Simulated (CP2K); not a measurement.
# GFN2-xTB run of CH8BGeNO (SMILES CB(N)[O][GeH3])

What is the energy change on altering one bond length of CH8BGeNO at GFN2-xTB? 

Program for the calculation: CP2K 2026.2.

1 further run of the same task is left out (it didn't finish).

## (1) The structure to begin with

CH8BGeNO: 13 atoms, total charge 0, spin state singlet. SMILES: `CB(N)[O][GeH3]`. Geometry: a rough force-field guess. This is one conformer, not always the lowest.

Bond lengths: C1–B2 1.540 Å, B2–N3 1.496 Å, B2–O4 1.481 Å, O4–Ge5 1.804 Å, C1–H6 1.175 Å, C1–H7 1.116 Å, C1–H8 1.063 Å, N3–H9 1.050 Å, N3–H10 1.074 Å, Ge5–H11 1.510 Å, Ge5–H12 1.543 Å, Ge5–H13 1.508 Å. Some angles: C1–B2–N3 118.8°, C1–B2–O4 123.5°, N3–B2–O4 117.6°, B2–O4–Ge5 105.0°, B2–C1–H6 109.7°, B2–C1–H7 110.5°, B2–C1–H8 112.6°, B2–N3–H9 111.0°, B2–N3–H10 109.0°, O4–Ge5–H11 109.6°.

## (2) Energy and forces at GFN2-xTB

Input file molecule.xyz:

```xyz
13

C     -1.432900     0.877700     0.512100
B      0.026900     0.749000     0.038000
N      1.124000     1.194600     0.952000
O      0.408900     0.260600    -1.306600
Ge     0.507800    -1.533000    -1.140200
H     -1.681100     2.005800     0.726400
H     -2.136200     0.588100    -0.304100
H     -1.622700     0.328800     1.402100
H      2.065700     1.021500     0.521300
H      1.128600     0.568700     1.825300
H      0.825200    -2.149500    -2.481300
H     -0.801700    -2.125500    -0.580200
H      1.608000    -1.821700    -0.150000
```

Input file job.inp:

```
&FORCE_EVAL
    METHOD QS
    &DFT
        CHARGE 0
        MULTIPLICITY 1
        &QS
            METHOD XTB
            EPS_DEFAULT 1.0E-10
            &XTB
                GFN_TYPE TBLITE
                &TBLITE
                    METHOD GFN2
                &END TBLITE
                CHECK_ATOMIC_CHARGES F
            &END XTB
        &END QS
        ! cluster boundary conditions
        &POISSON
            PERIODIC NONE
            POISSON_SOLVER ANALYTIC
        &END POISSON
        ! SCF settings
        &SCF
            SCF_GUESS ATOMIC
            EPS_SCF 1.0E-06
            MAX_SCF 150
            ADDED_MOS 8
            &DIAGONALIZATION
                ALGORITHM STANDARD
            &END DIAGONALIZATION
            &MIXING
                METHOD DIRECT_P_MIXING
                ALPHA 0.4
            &END MIXING
            &SMEAR ON
                METHOD FERMI_DIRAC
                ELECTRONIC_TEMPERATURE [K] 300
            &END SMEAR
        &END SCF
        ! extra output
        &PRINT
            &MOMENTS
                PERIODIC F
                REFERENCE COM
                MAX_MOMENT 1
            &END MOMENTS
            &MO ON
                ENERGIES T
                OCCUPATION_NUMBERS T
                NDIGITS 6
                &EACH
                    QS_SCF 0
                &END EACH
                ADD_LAST NUMERIC
            &END MO
            &HIRSHFELD OFF
            &END HIRSHFELD
        &END PRINT
    &END DFT
    ! structure
    &SUBSYS
        ! vacuum box
        &CELL
            ABC [angstrom] 14.2 14.2 14.3
            PERIODIC NONE
        &END CELL
        &TOPOLOGY
            COORD_FILE_NAME molecule.xyz
            COORD_FILE_FORMAT XYZ
            &CENTER_COORDINATES
            &END CENTER_COORDINATES
        &END TOPOLOGY
    &END SUBSYS
    &PRINT
        &FORCES ON
        &END FORCES
    &END PRINT
&END FORCE_EVAL

&GLOBAL
    PROJECT job
    RUN_TYPE ENERGY_FORCE
    PRINT_LEVEL MEDIUM
&END GLOBAL
```

Started as:

```sh
OMP_NUM_THREADS=1 cp2k.psmp job.inp > job.out
```

The program printed:

```text
CP2K| version string:                                       CP2K version 2026.2
[...]
 GLOBAL| Method name                                                        CP2K
[...]
 GLOBAL| Run type                                                   ENERGY_FORCE
[...]
                             - Atoms:                                         13
[...]
                             - Spherical basis functions:                     33
[...]
 Number of electrons:                                                         30
[...]
  *** SCF run converged in    18 steps ***
[...]
  Fermi energy:                                                -0.24493985889876
[...]
 TB_DIPOLE| Moment [Debye]         -0.03277876      -1.43900317       1.50603114
 TB_DIPOLE| Derivative [a.u.]       0.00000000       0.00000000       0.00000000
[...]
 ENERGY| Total FORCE_EVAL ( QS ) energy [hartree]            -16.405478086331730
 FORCES| Atomic forces [hartree/bohr]
 FORCES|   Atom     x               y               z               |f|
 FORCES|      1 -2.70694797E-02  4.30258532E-02 -2.16331757E-02   5.52446836E-02
 FORCES|      2  4.93586285E-02  8.26320592E-03 -1.81952660E-02   5.32505633E-02
 FORCES|      3  4.13463588E-03 -5.48265096E-02 -2.36632299E-03   5.50330887E-02
 FORCES|      4 -1.35242249E-02 -1.03199704E-02  4.35630793E-02   4.67669576E-02
 FORCES|      5 -5.05782545E-03  6.81196213E-03 -2.90471252E-03   8.96781920E-03
 FORCES|      6  9.08432068E-03 -3.89720565E-02 -4.04986509E-03   4.02212317E-02
 FORCES|      7  6.96668454E-03  6.13725328E-04  1.51696362E-02   1.67041676E-02
 FORCES|      8 -6.01235780E-03 -6.08461511E-03  1.10870507E-02   1.40033454E-02
 FORCES|      9 -2.12709248E-02  9.00766178E-03  8.49702305E-03   2.46127937E-02
 FORCES|     10 -3.40898691E-03  3.20893672E-02 -2.66961201E-02   4.18811593E-02
 FORCES|     11 -7.65258422E-04  6.39683919E-03  1.29116861E-03   6.57056227E-03
 FORCES|     12  6.83347017E-03  4.95759005E-03 -3.69909992E-03   9.21723135E-03
 FORCES|     13  7.31318140E-04 -9.63053188E-04 -6.33955088E-05   1.21091563E-03
[...]
```

Wall time 0.94 s (1 thread of Intel Xeon 6975P-C (Granite Rapids), shared host); peak memory 0.18 GiB.

## (3) The distorted shape, same level

Input file molecule.xyz:

```xyz
13

C     -0.647177     1.233210     0.176090
B      0.812623     1.104510    -0.298010
N      1.909723     1.550110     0.615990
O      1.194623     0.616110    -1.642610
Ge     1.293523    -1.177490    -1.476210
H     -0.895377     2.361310     0.390390
H     -1.350477     0.943610    -0.640110
H     -0.836977     0.684310     1.066090
H      2.851423     1.377010     0.185290
H      1.914323     0.924210     1.489290
H      1.610923    -1.793990    -2.817310
H     -0.801700    -2.125500    -0.580200
H      2.393723    -1.466190    -0.486010
```

Input file job.inp:

```
&GLOBAL
  PROJECT_NAME job
  RUN_TYPE ENERGY_FORCE
  PRINT_LEVEL MEDIUM
&END GLOBAL
&FORCE_EVAL
  METHOD QUICKSTEP
  &DFT
    CHARGE 0
    MULTIPLICITY 1
    &QS
      METHOD XTB
      EPS_DEFAULT 1.0E-10
      &XTB
        GFN_TYPE TBLITE
        &TBLITE
          METHOD GFN2
        &END TBLITE
        CHECK_ATOMIC_CHARGES F
      &END XTB
    &END QS
    # cluster boundary conditions
    &POISSON
      PERIODIC NONE
      POISSON_SOLVER ANALYTIC
    &END POISSON
    # SCF settings
    &SCF
      SCF_GUESS ATOMIC
      EPS_SCF 1.0E-06
      MAX_SCF 150
      ADDED_MOS 8
      &DIAGONALIZATION
        ALGORITHM STANDARD
      &END DIAGONALIZATION
      &MIXING
        METHOD DIRECT_P_MIXING
        ALPHA 0.4
      &END MIXING
      &SMEAR ON
        METHOD FERMI_DIRAC
        ELECTRONIC_TEMPERATURE [K] 300
      &END SMEAR
    &END SCF
    &PRINT
      &MOMENTS
        PERIODIC F
        REFERENCE COM
        MAX_MOMENT 1
      &END MOMENTS
      &MO ON
        ENERGIES T
        OCCUPATION_NUMBERS T
        NDIGITS 6
        &EACH
          QS_SCF 0
        &END EACH
        ADD_LAST NUMERIC
      &END MO
      &HIRSHFELD OFF
      &END HIRSHFELD
    &END PRINT
  &END DFT
  # structure
  &SUBSYS
    # vacuum box
    &CELL
      ABC [angstrom] 14.2 14.5 14.3
      PERIODIC NONE
    &END CELL
    &TOPOLOGY
      COORD_FILE_NAME molecule.xyz
      COORD_FILE_FORMAT XYZ
      &CENTER_COORDINATES
      &END CENTER_COORDINATES
    &END TOPOLOGY
  &END SUBSYS
  &PRINT
    &FORCES ON
    &END FORCES
  &END PRINT
&END FORCE_EVAL
```

Started as:

```sh
OMP_NUM_THREADS=1 cp2k.psmp job.inp > job.out
```

The program printed:

```text
CP2K| version string:                                       CP2K version 2026.2
[...]
 GLOBAL| Method name                                                        CP2K
[...]
 GLOBAL| Run type                                                   ENERGY_FORCE
[...]
                             - Atoms:                                         13
[...]
                             - Spherical basis functions:                     33
[...]
 Number of electrons:                                                         30
[...]
  *** SCF run converged in    19 steps ***
[...]
  Fermi energy:                                                -0.32161659292234
[...]
 TB_DIPOLE| Moment [Debye]          1.37182655      -0.60410421       1.07200663
 TB_DIPOLE| Derivative [a.u.]       0.00000000       0.00000000       0.00000000
[...]
 ENERGY| Total FORCE_EVAL ( QS ) energy [hartree]            -16.341619017146591
 FORCES| Atomic forces [hartree/bohr]
 FORCES|   Atom     x               y               z               |f|
 FORCES|      1 -2.61454574E-02  4.37473639E-02 -2.25025046E-02   5.57115743E-02
 FORCES|      2  4.62502119E-02  9.74501845E-03 -1.45583751E-02   4.94569891E-02
 FORCES|      3  4.52975400E-03 -5.53467260E-02 -3.08769067E-03   5.56175565E-02
 FORCES|      4 -1.23460133E-02 -1.26794529E-02  4.27528428E-02   4.62709211E-02
 FORCES|      5 -3.73578269E-02  3.97453934E-03  7.67118175E-03   3.83438550E-02
 FORCES|      6  8.96029808E-03 -3.86045239E-02 -3.81667459E-03   3.98141082E-02
 FORCES|      7  7.57095083E-03  1.99285254E-04  1.55657570E-02   1.73104535E-02
 FORCES|      8 -5.67415417E-03 -6.16937208E-03  1.03433659E-02   1.33132414E-02
 FORCES|      9 -2.06286944E-02  9.16043825E-03  8.64705706E-03   2.41708142E-02
 FORCES|     10 -3.75027698E-03  3.22164425E-02 -2.66369627E-02   4.19701266E-02
 FORCES|     11 -1.18370776E-03  1.51884589E-03 -7.28855513E-03   7.53863998E-03
 FORCES|     12  3.53058101E-02  1.48894373E-02 -1.47648294E-02   4.10633141E-02
 FORCES|     13  4.46910597E-03 -2.65129601E-03  7.67538769E-03   9.26897270E-03
[...]
```

Wall time 0.9 s (1 thread of Intel Xeon 6975P-C (Granite Rapids), shared host); peak memory 0.19 GiB.

## (4) Summary of results

Level: GFN2-xTB.

```
                                                           quantity         value
                                          first shape: total energy  -16.40548 Eh
             first shape: dipole moment (from atomic charges alone)        2.08 D
                                           first shape: HOMO energy     -10.71 eV
                                           first shape: LUMO energy      -5.77 eV
                                         first shape: HOMO–LUMO gap       4.94 eV
                              first shape: largest force on an atom    2.841 eV/Å
                                      distorted shape: total energy  -16.34162 Eh
         distorted shape: dipole moment (from atomic charges alone)        1.84 D
                                       distorted shape: HOMO energy     -10.47 eV
                                       distorted shape: LUMO energy      -7.86 eV
                                     distorted shape: HOMO–LUMO gap       2.62 eV
                          distorted shape: largest force on an atom    2.865 eV/Å
energy change with the Ge5–H12 bond stretched from 1.543 to 2.468 Å      1.738 eV
```

In words: With the Ge5–H12 bond stretched from 1.543 to 2.468 Å the energy rises by 1.74 eV (168 kJ/mol). The first shape isn't relaxed at this level, so the change isn't measured from a minimum. The largest force (first shape) is 2.84 eV/Å: the shape isn't a stationary point for this species at this level. The dipole (first shape) comes from point charges on the atoms alone, without atomic dipoles, so it is partial. The dipole (distorted shape) comes from point charges on the atoms alone, without atomic dipoles, so it is partial.
